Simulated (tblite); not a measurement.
# C7H13NSi: the cost of one run

Programs: tblite 0.8.0 and PySCF 2.14.0, with density-fitted response routines of our own. Each step states its level of theory. These are calculated values for one molecule, in the gas phase or a continuum, unless marked as measured. Atoms count from 0, in the outputs and in this text.

**1. Starting geometry**

22 atoms, charge 0, multiplicity 1; geometry from: force field or distance geometry start.

Bonds of the start (Å): C0–C1 1.36, C1–Si2 1.83, Si2–N3 1.79, N3–C4 1.27, C4–C5 1.48, C1–C6 1.49, C6–C7 1.51, C7–C8 1.50, C8–C6 1.53, C0–H9 1.08, C0–H10 1.11, Si2–H11 1.45, Si2–H12 1.46, C4–H13 1.10, C5–H14 1.10, C5–H15 1.10, C5–H16 1.11, C6–H17 1.11, C7–H18 1.10, C7–H19 1.11, C8–H20 1.10, C8–H21 1.12.

**2. Geometry optimisation with GFN2-xTB**

Job settings and geometry (Å):

```
{"job": {"kind": "relax", "xc": "GFN2-xTB", "basis": "xTB"}, "charge": 0, "multiplicity": 1}
C      0.400200    -2.066700     0.453500
C      0.771200    -0.824400     0.054700
Si    -0.460400     0.499300    -0.199900
N     -1.730400    -0.219000    -1.240300
C     -2.968900    -0.063700    -1.013600
C     -3.408800     0.769500     0.123200
C      2.234800    -0.635500    -0.127900
C      2.767900     0.650100    -0.705400
C      2.846800     0.433600     0.772900
H      1.117800    -2.851000     0.617300
H     -0.689700    -2.225000     0.597600
H     -0.993800     0.887300     1.096800
H      0.053600     1.644300    -0.955500
H     -3.746200    -0.508500    -1.652400
H     -3.264300     0.212500     1.066400
H     -2.972600     1.780800     0.144000
H     -4.505800     0.927700     0.017000
H      2.835000    -1.572500    -0.135800
H      2.089900     1.457200    -1.031600
H      3.687300     0.519000    -1.320200
H      3.786400     0.146200     1.267200
H      2.139400     1.058400     1.369700
```

The run is started by

```
$ OMP_NUM_THREADS=1 python probes_run.py task.json out
```

The driver reads the jobs from task.json and runs them one after another.

Q: Estimate the wall time and peak memory of this first job on 1 thread of Arm Neoverse V2, shared host.

About 1.1 s, with a peak of 0.18 GiB.
